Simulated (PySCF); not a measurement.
# IF with other numerical set-ups, part 3 of 3

PySCF 2.14.0; each run moves one setting of the base script, with the edits that it forces. Earlier steps stand in the parts before.

## (5) Lanl2dz

Edit 3 changes basis set: def2-svpd → lanl2dz. The core potential changes with it: totals don't compare.

input.py

```python
from pyscf import gto, scf
from pyscf.geomopt.geometric_solver import optimize

mol = gto.M(
    atom='I 0 0 0; F 0 0 1.925',
    basis='lanl2dz',
    ecp={'I': 'lanl2dz'},
    charge=0,
    spin=0,
    verbose=4,
)
mf = scf.RHF(mol)
mf.kernel()
mol_eq = optimize(mf, maxsteps=30)
print('optimised geometry (angstrom)')
print(mol_eq.tostring('raw'))
print('orbital energies (hartree):', mf.mo_energy[..., max(0, mol.nelec[1]-3):mol.nelec[0]+3].round(4))
```

On the command line:

```bash
> OMP_NUM_THREADS=1 python input.py
```

Output:

```text
PySCF version 2.14.0

[INPUT] verbose = 4
[INPUT] num. atoms = 2
[INPUT] num. electrons = 16
[INPUT] charge = 0
[INPUT] spin (= nelec alpha-beta = 2S) = 0
[INPUT] symmetry False subgroup None
[INPUT] Mole.unit = angstrom
[INPUT] Symbol           X                Y                Z      unit          X                Y                Z       unit  Magmom
[INPUT]  1 I      0.000000000000   0.000000000000   0.000000000000 AA    0.000000000000   0.000000000000   0.000000000000 Bohr   0.0
[INPUT]  2 F      0.000000000000   0.000000000000   1.925000000000 AA    0.000000000000   0.000000000000   3.637722789788 Bohr   0.0

nuclear repulsion = 17.3185269028364
number of shells = 9
number of NR pGTOs = 37
number of NR cGTOs = 17
basis = lanl2dz
ecp = {'I': 'lanl2dz'}

******** <class 'pyscf.scf.hf.RHF'> ********
method = RHF
initial guess = minao
damping factor = 0
level_shift factor = 0
DIIS = <class 'pyscf.scf.diis.CDIIS'>
diis_start_cycle = 1
diis_space = 8
diis_damp = 0
SCF conv_tol = 1e-09
SCF conv_tol_grad = None
SCF max_cycles = 50
direct_scf = True
direct_scf_tol = 1e-13
Set gradient conv threshold to 3.16228e-05
Initial guess from minao.
init E= -106.975819235599
  HOMO = -0.119884069007889  LUMO = 0.0128527919913797  gap/eV = 3.61195
cycle= 1 E= -110.484742074638  delta_E= -3.51  |g|= 0.567  |ddm|= 3.41
  HOMO = -0.415413892564661  LUMO = -0.00400770770903236  gap/eV = 11.19493
cycle= 2 E= -110.526084012502  delta_E= -0.0413  |g|= 0.403  |ddm|= 0.657
  HOMO = -0.423006302465853  LUMO = -0.0131489952608028  gap/eV = 11.15279
cycle= 3 E= -110.553092713939  delta_E= -0.027  |g|= 0.031  |ddm|= 0.25
  HOMO = -0.412270063684632  LUMO = 0.00213959829840071  gap/eV = 11.27666
cycle= 4 E= -110.553611137988  delta_E= -0.000518  |g|= 0.0134  |ddm|= 0.0371
  HOMO = -0.411668563377808  LUMO = 0.00205192601836224  gap/eV = 11.25791
cycle= 5 E= -110.553711477196  delta_E= -0.0001  |g|= 0.00158  |ddm|= 0.0241
  HOMO = -0.411363718122868  LUMO = 0.00223539218239743  gap/eV = 11.25461
cycle= 6 E= -110.553712771819  delta_E= -1.29e-06  |g|= 5.38e-05  |ddm|= 0.00302
  HOMO = -0.411382778051878  LUMO = 0.00220104851411307  gap/eV = 11.25419
cycle= 7 E= -110.553712772925  delta_E= -1.11e-09  |g|= 6.53e-06  |ddm|= 8.81e-05
  HOMO = -0.411382253667797  LUMO = 0.00220241088105766  gap/eV = 11.25421
cycle= 8 E= -110.55371277295  delta_E= -2.5e-11  |g|= 3.26e-07  |ddm|= 1.38e-05
  HOMO = -0.411382067423417  LUMO = 0.0022024311077935  gap/eV = 11.25421
Extra cycle  E= -110.55371277295  delta_E= -2.84e-14  |g|= 1.35e-07  |ddm|= 4.47e-07
converged SCF energy = -110.55371277295
Create scanner for <class 'pyscf.grad.rhf.Gradients'>
Create scanner for <class 'pyscf.scf.hf.RHF'>
input.py

Current date and time:

#|     Arguments passed to driver run_optimizer():      |#
logIni                    <dir>
maxiter                   30
----------------------------------------------------------
Custom engine selected.
Bonds will be generated from interatomic distances less than 1.20 times sum of covalent radii
6 internal coordinates being used (instead of 6 Cartesians)
Internal coordinate system (atoms numbered from 1):
Distance 1-2
Translation-X 1-2
Translation-Y 1-2
Translation-Z 1-2
Rotation-A 1-2
Rotation-B 1-2
Rotation-C 1-2
> ===== Optimization Info: ====
> Job type: Energy minimization
> Maximum number of optimization cycles: 30
> Initial / maximum trust radius (Angstrom): 0.100 / 0.300
> Convergence Criteria:
> Will converge when all 5 criteria are reached:
>  |Delta-E| < 1.00e-06
>  RMS-Grad  < 3.00e-04
>  Max-Grad  < 4.50e-04
>  RMS-Disp  < 1.20e-03
>  Max-Disp  < 1.80e-03
> === End Optimization Info ===

Geometry optimization cycle 1
Cartesian coordinates (Angstrom)
 Atom        New coordinates             dX        dY        dZ
   I   0.000000   0.000000   0.000000    0.000000  0.000000  0.000000
   F   0.000000   0.000000   1.925000    0.000000  0.000000  0.000000

WARN: Mole.unit (angstrom) is changed to Bohr

New geometry
   1 I      0.000000000000   0.000000000000   0.000000000000 AA    0.000000000000   0.000000000000   0.000000000000 Bohr
   2 F      0.000000000000   0.000000000000   1.925000000000 AA    0.000000000000   0.000000000000   3.637722789788 Bohr

******** <class 'pyscf.scf.hf.RHF_Scanner'> ********
method = RHF_Scanner
initial guess = minao
damping factor = 0
level_shift factor = 0
DIIS = <class 'pyscf.scf.diis.CDIIS'>
diis_start_cycle = 1
diis_space = 8
diis_damp = 0
SCF conv_tol = 1e-09
SCF conv_tol_grad = None
SCF max_cycles = 50
direct_scf = True
direct_scf_tol = 1e-13
Set gradient conv threshold to 3.16228e-05
init E= -110.55371277295
  HOMO = -0.411382085716839  LUMO = 0.00220242192662923  gap/eV = 11.25421
cycle= 1 E= -110.55371277295  delta_E= -5.68e-14  |g|= 5.74e-08  |ddm|= 1.55e-07
  HOMO = -0.411382087790535  LUMO = 0.00220241479648386  gap/eV = 11.25421
Extra cycle  E= -110.55371277295  delta_E= 1.42e-13  |g|= 4.19e-08  |ddm|= 7.22e-08
converged SCF energy = -110.55371277295

******** <class 'pyscf.grad.rhf.Gradients_Scanner'> for <class 'pyscf.scf.hf.RHF_Scanner'> ********
unit = Eh/Bohr
--------------- RHF_Scanner gradients ---------------
         x                y                z
0 I    -0.0000000000    -0.0000000000     0.0119567369
1 F     0.0000000000     0.0000000000    -0.0119567369
----------------------------------------------
cycle 1: E = -110.553712773  dE = -110.554  norm(grad) = 0.0169094
Step    0 : Gradient = 1.196e-02/1.196e-02 (rms/max) Energy = -110.5537127729
Hessian Eigenvalues: 5.00000e-02 5.00000e-02 5.00000e-02 ... 5.00000e-02 5.00000e-02 1.83093e-01

Geometry optimization cycle 2
Cartesian coordinates (Angstrom)
 Atom        New coordinates             dX        dY        dZ
   I   0.000000   0.000000  -0.017279    0.000000  0.000000 -0.017279
   F  -0.000000  -0.000000   1.942279   -0.000000 -0.000000  0.017279
New geometry
   1 I      0.000000000000   0.000000000000  -0.017278697855 AA    0.000000000000   0.000000000000  -0.032652006735 Bohr
   2 F     -0.000000000000  -0.000000000000   1.942278697855 AA   -0.000000000000  -0.000000000000   3.670374796523 Bohr

******** <class 'pyscf.scf.hf.RHF_Scanner'> ********
method = RHF_Scanner
initial guess = minao
damping factor = 0
level_shift factor = 0
DIIS = <class 'pyscf.scf.diis.CDIIS'>
diis_start_cycle = 1
diis_space = 8
diis_damp = 0
SCF conv_tol = 1e-09
SCF conv_tol_grad = None
SCF max_cycles = 50
direct_scf = True
direct_scf_tol = 1e-13
Set gradient conv threshold to 3.16228e-05
init E= -110.548714459097
  HOMO = -0.414013913258469  LUMO = -0.00486845508362599  gap/eV = 11.13342
cycle= 1 E= -110.553919797984  delta_E= -0.00521  |g|= 0.00734  |ddm|= 0.0315
  HOMO = -0.413882119984798  LUMO = -0.00605353353357074  gap/eV = 11.09758
cycle= 2 E= -110.553930556184  delta_E= -1.08e-05  |g|= 0.00324  |ddm|= 0.00812
  HOMO = -0.41379892710847  LUMO = -0.00567575379361074  gap/eV = 11.10560
cycle= 3 E= -110.553933522768  delta_E= -2.97e-06  |g|= 0.00151  |ddm|= 0.003
  HOMO = -0.413657447876858  LUMO = -0.00566342326871272  gap/eV = 11.10208
cycle= 4 E= -110.553934253533  delta_E= -7.31e-07  |g|= 0.000297  |ddm|= 0.00168
  HOMO = -0.413632874234557  LUMO = -0.00565165921132227  gap/eV = 11.10173
cycle= 5 E= -110.553934318409  delta_E= -6.49e-08  |g|= 2.83e-05  |ddm|= 0.000651
  HOMO = -0.413630077502894  LUMO = -0.00564993161846061  gap/eV = 11.10171
cycle= 6 E= -110.553934318828  delta_E= -4.19e-10  |g|= 2.02e-06  |ddm|= 5.67e-05
  HOMO = -0.413630460111537  LUMO = -0.00565017802693113  gap/eV = 11.10171
Extra cycle  E= -110.553934318829  delta_E= -1.24e-12  |g|= 6.1e-07  |ddm|= 2.25e-06
converged SCF energy = -110.553934318829

******** <class 'pyscf.grad.rhf.Gradients_Scanner'> for <class 'pyscf.scf.hf.RHF_Scanner'> ********
unit = Eh/Bohr
--------------- RHF_Scanner gradients ---------------
         x                y                z
0 I     0.0000000000     0.0000000000    -0.0047477292
1 F    -0.0000000000    -0.0000000000     0.0047477292
----------------------------------------------
cycle 2: E = -110.553934319  dE = -0.000221546  norm(grad) = 0.0067143
Step    1 : Displace = 1.728e-02/1.728e-02 (rms/max) Trust = 1.000e-01 (=) Grad = 4.748e-03/4.748e-03 (rms/max) E (change) = -110.5539343188 (-2.215e-04) Quality = 0.567
Hessian Eigenvalues: 5.00000e-02 5.00000e-02 5.00000e-02 ... 5.00000e-02 5.00000e-02 2.55795e-01

Geometry optimization cycle 3
Cartesian coordinates (Angstrom)
 Atom        New coordinates             dX        dY        dZ
   I  -0.000000  -0.000000  -0.012368   -0.000000 -0.000000  0.004911
   F   0.000000   0.000000   1.937368    0.000000  0.000000 -0.004911
New geometry
   1 I     -0.000000000000  -0.000000000000  -0.012367760970 AA   -0.000000000000  -0.000000000000  -0.023371681008 Bohr
   2 F      0.000000000000   0.000000000000   1.937367760971 AA    0.000000000000   0.000000000000   3.661094470796 Bohr

******** <class 'pyscf.scf.hf.RHF_Scanner'> ********
method = RHF_Scanner
initial guess = minao
damping factor = 0
level_shift factor = 0
DIIS = <class 'pyscf.scf.diis.CDIIS'>
diis_start_cycle = 1
diis_space = 8
diis_damp = 0
SCF conv_tol = 1e-09
SCF conv_tol_grad = None
SCF max_cycles = 50
direct_scf = True
direct_scf_tol = 1e-13
Set gradient conv threshold to 3.16228e-05
init E= -110.555633423163
  HOMO = -0.412829040886143  LUMO = -0.00357768390867541  gap/eV = 11.13630
cycle= 1 E= -110.553979970657  delta_E= 0.00165  |g|= 0.00195  |ddm|= 0.00878
  HOMO = -0.412933809543167  LUMO = -0.00332728832568208  gap/eV = 11.14596
cycle= 2 E= -110.553980798271  delta_E= -8.28e-07  |g|= 0.00082  |ddm|= 0.00222
  HOMO = -0.412955342527628  LUMO = -0.00342256429320642  gap/eV = 11.14395
cycle= 3 E= -110.553981000512  delta_E= -2.02e-07  |g|= 0.000419  |ddm|= 0.000795
  HOMO = -0.412990505496659  LUMO = -0.00342203261077678  gap/eV = 11.14493
cycle= 4 E= -110.553981055736  delta_E= -5.52e-08  |g|= 8.29e-05  |ddm|= 0.000457
  HOMO = -0.412998521264779  LUMO = -0.00342657436673655  gap/eV = 11.14502
cycle= 5 E= -110.553981060805  delta_E= -5.07e-09  |g|= 7.84e-06  |ddm|= 0.000182
  HOMO = -0.412999027957215  LUMO = -0.00342687195860769  gap/eV = 11.14503
cycle= 6 E= -110.553981060837  delta_E= -3.23e-11  |g|= 5.48e-07  |ddm|= 1.57e-05
  HOMO = -0.412998958498578  LUMO = -0.0034268305179932  gap/eV = 11.14503
Extra cycle  E= -110.553981060837  delta_E= 2.84e-14  |g|= 1.55e-07  |ddm|= 6.13e-07
converged SCF energy = -110.553981060837

******** <class 'pyscf.grad.rhf.Gradients_Scanner'> for <class 'pyscf.scf.hf.RHF_Scanner'> ********
unit = Eh/Bohr
--------------- RHF_Scanner gradients ---------------
         x                y                z
0 I    -0.0000000000    -0.0000000000    -0.0002562651
1 F     0.0000000000     0.0000000000     0.0002562651
----------------------------------------------
cycle 3: E = -110.553981061  dE = -4.6742e-05  norm(grad) = 0.000362414
Step    2 : Displace = 4.911e-03/4.911e-03 (rms/max) Trust = 1.000e-01 (=) Grad = 2.563e-04/2.563e-04 (rms/max) E (change) = -110.5539810608 (-4.674e-05) Quality = 1.061
Hessian Eigenvalues: 5.00000e-02 5.00000e-02 5.00000e-02 ... 5.00000e-02 5.00000e-02 2.41988e-01

Geometry optimization cycle 4
Cartesian coordinates (Angstrom)
 Atom        New coordinates             dX        dY        dZ
   I   0.000000  -0.000000  -0.012088    0.000000  0.000000  0.000280
   F  -0.000000   0.000000   1.937088   -0.000000 -0.000000 -0.000280
New geometry
   1 I      0.000000000000  -0.000000000000  -0.012087562445 AA    0.000000000000  -0.000000000000  -0.022842182534 Bohr
   2 F     -0.000000000000   0.000000000000   1.937087562445 AA   -0.000000000000   0.000000000000   3.660564972322 Bohr

******** <class 'pyscf.scf.hf.RHF_Scanner'> ********
method = RHF_Scanner
initial guess = minao
damping factor = 0
level_shift factor = 0
DIIS = <class 'pyscf.scf.diis.CDIIS'>
diis_start_cycle = 1
diis_space = 8
diis_damp = 0
SCF conv_tol = 1e-09
SCF conv_tol_grad = None
SCF max_cycles = 50
direct_scf = True
direct_scf_tol = 1e-13
Set gradient conv threshold to 3.16228e-05
init E= -110.554073489801
  HOMO = -0.412954120145703  LUMO = -0.00330966760145124  gap/eV = 11.14699
cycle= 1 E= -110.553981189783  delta_E= 9.23e-05  |g|= 0.000114  |ddm|= 0.000505
  HOMO = -0.412958922617362  LUMO = -0.00329381316390709  gap/eV = 11.14756
cycle= 2 E= -110.553981192532  delta_E= -2.75e-09  |g|= 4.86e-05  |ddm|= 0.000128
  HOMO = -0.412960200565704  LUMO = -0.00329945780682017  gap/eV = 11.14744
cycle= 3 E= -110.553981193226  delta_E= -6.95e-10  |g|= 2.41e-05  |ddm|= 4.64e-05
  HOMO = -0.412961949053448  LUMO = -0.00329840749751753  gap/eV = 11.14751
Extra cycle  E= -110.553981193367  delta_E= -1.41e-10  |g|= 1.16e-05  |ddm|= 2.57e-05
converged SCF energy = -110.553981193367

******** <class 'pyscf.grad.rhf.Gradients_Scanner'> for <class 'pyscf.scf.hf.RHF_Scanner'> ********
unit = Eh/Bohr
--------------- RHF_Scanner gradients ---------------
         x                y                z
0 I    -0.0000000000     0.0000000000     0.0000074191
1 F     0.0000000000    -0.0000000000    -0.0000074191
----------------------------------------------
cycle 4: E = -110.553981193  dE = -1.3253e-07  norm(grad) = 1.04922e-05
Step    3 : Displace = 2.802e-04/2.802e-04 (rms/max) Trust = 1.414e-01 (+) Grad = 7.419e-06/7.419e-06 (rms/max) E (change) = -110.5539811934 (-1.325e-07) Quality = 0.977
Hessian Eigenvalues: 5.00000e-02 5.00000e-02 5.00000e-02 ... 5.00000e-02 5.00000e-02 2.41988e-01
Converged! =D

    #| If this code has benefited your research, please support us by citing: |#
    #| Wang, L.-P.; Song, C.C. (2016) "Geometry optimization made simple with |#
    #| translation and rotation coordinates", J. Chem, Phys. 144, 214108.     |#
    #|                                     |#
optimised geometry (angstrom)
I           0.00000000       -0.00000000       -0.01208756
F          -0.00000000        0.00000000        1.93708756
orbital energies (hartree): [-0.6101 -0.4114 -0.4114  0.0022  0.5067  0.5067]
```

Wall time 1.8 s (1 thread of Arm Neoverse V2, shared host).

Result: at the starting geometry E(SCF) = -110.553713 Eh, 8 cycles, optimised bond 1.949 Å in 4 steps; the optimisation lowers the energy by 0.007 eV.

Along the way:

```csv
step,energy from step 1 (hartree)
1,0.000000
2,-0.000222
3,-0.000268
4,-0.000268
```

The bond:

```csv
bond,before (Å),after (Å),change (Å)
I1–F2,1.925,1.949,+0.024
```

## (6) Side by side

This closing draws on all 3 parts.

```csv
run,E(SCF) (hartree),from base (eV),cycles,gap (eV),functions,after the SCF
base,-395.966882,0,10,10.79,58,"bond 1.915 Å, -0.002 eV"
Cartesian functions on,-395.968270,-0.0378,10,10.79,63,"bond 1.914 Å, -0.002 eV"
def2-svp,-395.951967,+0.4059,10,11.33,40,"bond 1.912 Å, -0.002 eV"
lanl2dz,-110.553713,not comparable,8,11.25,17,"bond 1.949 Å, -0.007 eV"
```

SCF columns refer to the geometry typed in the script.

Wall time on 1 thread of Arm Neoverse V2, shared host, start-up included: base 6.6 s; Cartesian functions on 6.7 s; def2-svp 3.8 s; lanl2dz 1.8 s.

In words: The largest comparable shift of the SCF energy, +0.406 eV, comes with the run “def2-svp”. def2-svp (40 functions) gives an energy 0.41 eV higher than def2-svpd (58).
